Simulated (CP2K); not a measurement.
# PM6 run of SnS (SMILES [S][Sn])

What is the energy change on altering one bond length of SnS at PM6? 

Program for the calculation: CP2K 2026.2.

17 further runs of the same task are left out: 13 that didn't finish, 4 set aside as unsound or not needed.

**1. The structure to begin with**

SnS: 2 atoms, total charge 0, spin state singlet. As SMILES, `[S][Sn]`. Geometry: the measured bond length.

Bond lengths: S1–Sn2 2.209 Å.

**2. The energy at PM6**

Input file gas.inp:

```
&GLOBAL
  PROJECT_NAME gas
  RUN_TYPE ENERGY
  PRINT_LEVEL MEDIUM
&END GLOBAL

&FORCE_EVAL
  METHOD QS
  &DFT
    &QS
      METHOD PM6
      EPS_DEFAULT 1.0E-10
      &SE
        &COULOMB
          CUTOFF [angstrom] 50
          RC_RANGE [angstrom] 0
        &END COULOMB
        &EXCHANGE
          CUTOFF [angstrom] 50
          RC_RANGE [angstrom] 0
        &END EXCHANGE
      &END SE
    &END QS
    ! isolated system
    &POISSON
      PERIODIC NONE
      POISSON_SOLVER ANALYTIC
    &END POISSON
    &SCF
      SCF_GUESS ATOMIC
      EPS_SCF 1.0E-06
      MAX_SCF 80
      ADDED_MOS 8
      &DIAGONALIZATION
        ALGORITHM STANDARD
      &END DIAGONALIZATION
      &MIXING
        METHOD DIRECT_P_MIXING
        ALPHA 0.4
      &END MIXING
    &END SCF
    &PRINT
      &MOMENTS
        PERIODIC F
        REFERENCE COM
        MAX_MOMENT 1
      &END MOMENTS
      &MO ON
        ENERGIES T
        OCCUPATION_NUMBERS T
        NDIGITS 6
        &EACH
          QS_SCF 0
        &END EACH
        ADD_LAST NUMERIC
      &END MO
      &HIRSHFELD OFF
      &END HIRSHFELD
    &END PRINT
  &END DFT
  ! structure
  &SUBSYS
    &CELL
      ABC 12 12 14.2
      PERIODIC NONE
    &END CELL
    &COORD
      S      0.000000     0.000000     0.000000
      Sn     0.000000     0.000000     2.209026
    &END COORD
    &TOPOLOGY
      &CENTER_COORDINATES
      &END CENTER_COORDINATES
    &END TOPOLOGY
  &END SUBSYS
&END FORCE_EVAL
```

The run is started by

```sh
$ OMP_NUM_THREADS=1 cp2k.psmp -i gas.inp -o gas.out
```

Output:

```text
CP2K| version string:                                       CP2K version 2026.2
[...]
 GLOBAL| Method name                                                        CP2K
[...]
 GLOBAL| Run type                                                         ENERGY
[...]
                             - Atoms:                                          2
[...]
                             - Spherical basis functions:                     13
[...]
 Number of electrons:                                                         10
[...]
     1 P_Mix/Diag. 0.40E+00    0.0     0.97769056        -7.7860986511 -7.79E+00
[...]
    17 DIIS/Diag.  0.65E-07    0.0     0.00000022        -9.0997434700 -2.09E-12
  *** SCF run converged in    17 steps ***
  Core-core repulsion energy [eV]:                            129.57324161435551
  Core Hamiltonian energy [eV]:                              -377.60021881067570
  Two-electron integral energy [eV]:                            0.82072927412811
  Electronic energy [eV]:                                    -377.18985417361165
  Total energy [eV]:                                         -247.61661255925608
  Atomic reference energy [eV]:                               249.09269737138789
  Heat of formation [kcal/mol]:                                34.03932711103412
[...]
 SE_DIPOLE| Moment [Debye]          0.00000000       0.00000000      -3.66870571
 SE_DIPOLE| Derivative [a.u.]       0.00000000       0.00000000       0.00000000
 ENERGY| Total FORCE_EVAL ( QS ) energy [hartree]             -9.099743470032873
[...]
```

It took 0.2 s on 1 thread of Arm Neoverse V2, shared host.

**3. The distorted shape at the same level**

Input file run.inp:

```
&GLOBAL
 PROJECT run
 RUN_TYPE ENERGY
 PRINT_LEVEL MEDIUM
&END GLOBAL

&FORCE_EVAL
 METHOD Quickstep
 &DFT
  &QS
   METHOD PM6
   EPS_DEFAULT 1.0E-10
   &SE
    &COULOMB
     CUTOFF [angstrom] 50
     RC_RANGE [angstrom] 0
    &END COULOMB
    &EXCHANGE
     CUTOFF [angstrom] 50
     RC_RANGE [angstrom] 0
    &END EXCHANGE
   &END SE
  &END QS
  &POISSON
   PERIODIC NONE
   POISSON_SOLVER ANALYTIC
  &END POISSON
  &SCF
   SCF_GUESS ATOMIC
   EPS_SCF 1.0E-06
   MAX_SCF 80
   ADDED_MOS 8
   &DIAGONALIZATION
    ALGORITHM STANDARD
   &END DIAGONALIZATION
   &MIXING
    METHOD DIRECT_P_MIXING
    ALPHA 0.4
   &END MIXING
  &END SCF
  &PRINT
   &MOMENTS
    PERIODIC F
    REFERENCE COM
    MAX_MOMENT 1
   &END MOMENTS
   &MO ON
    ENERGIES T
    OCCUPATION_NUMBERS T
    NDIGITS 6
    &EACH
     QS_SCF 0
    &END EACH
    ADD_LAST NUMERIC
   &END MO
   &HIRSHFELD OFF
   &END HIRSHFELD
  &END PRINT
 &END DFT
 &SUBSYS
  &CELL
   ABC 12 12 16.9
   PERIODIC NONE
  &END CELL
  &COORD
   S      0.000000     0.000000    -2.650874
   Sn     0.000000     0.000000     2.209026
  &END COORD
  &TOPOLOGY
   &CENTER_COORDINATES
   &END CENTER_COORDINATES
  &END TOPOLOGY
 &END SUBSYS
&END FORCE_EVAL
```

The run is started by

```sh
$ OMP_NUM_THREADS=1 cp2k.psmp -i run.inp -o run.out
```

Output:

```text
CP2K| version string:                                       CP2K version 2026.2
[...]
 GLOBAL| Method name                                                        CP2K
[...]
 GLOBAL| Run type                                                         ENERGY
[...]
                             - Atoms:                                          2
[...]
                             - Spherical basis functions:                     13
[...]
 Number of electrons:                                                         10
[...]
     1 P_Mix/Diag. 0.40E+00    0.0     0.99999887        -7.9287432897 -7.93E+00
[...]
    32 DIIS/Diag.  0.16E-06    0.0     0.00000037        -8.7862157758 -1.88E-13
  *** SCF run converged in    32 steps ***
  Core-core repulsion energy [eV]:                             67.31148318907876
  Core Hamiltonian energy [eV]:                              -365.96108301489232
  Two-electron integral energy [eV]:                          119.12901940718893
  Electronic energy [eV]:                                    -306.39657331129780
  Total energy [eV]:                                         -239.08509012221907
  Atomic reference energy [eV]:                               249.09269737138789
  Heat of formation [kcal/mol]:                               230.78092393704628
[...]
 SE_DIPOLE| Moment [Debye]         -0.00000000       0.00000000     -12.53624465
 SE_DIPOLE| Derivative [a.u.]       0.00000000       0.00000000       0.00000000
 ENERGY| Total FORCE_EVAL ( QS ) energy [hartree]             -8.786215775814505
[...]
```

Run time: 0.22 s. Hardware: 1 thread of Arm Neoverse V2, shared host.

**4. Results**

Level: PM6.

| quantity | value |
| --- | --- |
| first shape: total energy | -9.09974 Eh |
| first shape: dipole moment | 3.67 D |
| first shape: HOMO energy | -9.10 eV |
| first shape: LUMO energy | -1.23 eV |
| first shape: HOMO–LUMO gap | 7.87 eV |
| first shape: heat of formation | 34.0 kcal/mol |
| distorted shape: total energy | -8.78622 Eh |
| distorted shape: dipole moment | 12.54 D |
| distorted shape: HOMO energy | -6.40 eV |
| distorted shape: LUMO energy | -3.64 eV |
| distorted shape: HOMO–LUMO gap | 2.76 eV |
| distorted shape: heat of formation | 230.8 kcal/mol |
| energy change with the S1–Sn2 bond stretched from 2.209 to 4.860 Å | 8.532 eV |

In words: One bond (distorted shape) is far stretched, which a spin-restricted single reference describes badly. With the S1–Sn2 bond stretched from 2.209 to 4.860 Å the energy rises by 8.53 eV (823 kJ/mol). The first shape isn't relaxed at this level, so the change isn't measured from a minimum. A restricted reference can't describe the breaking bond well at this length.
